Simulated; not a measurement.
# Ba3N: the cost of one run

Method: DFT PBE, scalar-relativistic, plane waves, PAW.

5 further runs of the same task are left out: 1 that didn't finish, 4 set aside as unsound or not needed.

## Step 1: The starting structure

The structure is cubic, space group Pm-3n (No. 223). The conventional cell has a = 7.252 Å, b = 7.252 Å, c = 7.252 Å, α = 90.00°, β = 90.00°, γ = 90.00°. Ba (site symmetry -4m2) has 2 Ba at 3.63 Å and 4 N at 4.05 Å as nearest neighbours. Around N (site symmetry m-3) lie 12 Ba at 4.05 Å.

As a file:

```xyz
8
Lattice="7.2519 0.0000 0.0000 0.0000 7.2519 0.0000 0.0000 0.0000 7.2519" Properties=species:S:1:pos:R:3 pbc="T T T"
Ba    0.0000    3.6260    1.8130
Ba    0.0000    3.6260    5.4389
Ba    1.8130    0.0000    3.6260
Ba    5.4389    0.0000    3.6260
Ba    3.6260    5.4389    0.0000
Ba    3.6260    1.8130    0.0000
N     0.0000    0.0000    0.0000
N     3.6260    3.6260    3.6260
```

This is candidate A: A15 type (Pm-3n, No. 223).

(A quick probe on a coarse mesh, which set the mesh and smearing, is not shown.)

## Step 3: The relaxation (candidate A)

File input.yaml:

```yaml
crystal:
  lattice:
    - [7.2519148837, 0.0, 0.0]
    - [0.0, 7.2519148837, 0.0]
    - [0.0, 0.0, 7.2519148837]
  atoms:
    - { symbol: Ba, position: [0.0, 0.5, 0.25], spin: 0.31 }
    - { symbol: Ba, position: [0.0, 0.5, 0.75], spin: 0.31 }
    - { symbol: Ba, position: [0.25, 0.0, 0.5], spin: 0.31 }
    - { symbol: Ba, position: [0.75, 0.0, 0.5], spin: 0.31 }
    - { symbol: Ba, position: [0.5, 0.75, 0.0], spin: 0.31 }
    - { symbol: Ba, position: [0.5, 0.25, 0.0], spin: 0.31 }
    - { symbol: "N", position: [0.0, 0.0, 0.0], spin: 0.58 }
    - { symbol: "N", position: [0.5, 0.5, 0.5], spin: 0.58 }
basis:
  ecutwfc: 420
kpoints:
  mp_grid: { grid: [6, 6, 6] }
hamiltonian:
  xc: pbe
scf:
  occupations: { method: gaussian, width: 0.1 }
output:
  forces: true
  stress: true
  eigenvalues: true
  populations: true
magnetization:
  spin_polarized: true
relax:
  adjacent_minimum: "off"
  f_tol: 0.01
  max_steps: 80
  cell: { stress_tol: 0.05 }
```

Command:

```console
> dft run input.yaml --threads 1 --pin off --max-ram 2560MiB --backend cpu --events-out ev --progress --plain --runs-dir out
```

**Question.** How long does this run take on 1 thread of Intel Xeon Platinum 8488C (Sapphire Rapids), shared host, and how much memory does it need?

About 7.7 min, with a peak of 0.97 GiB.
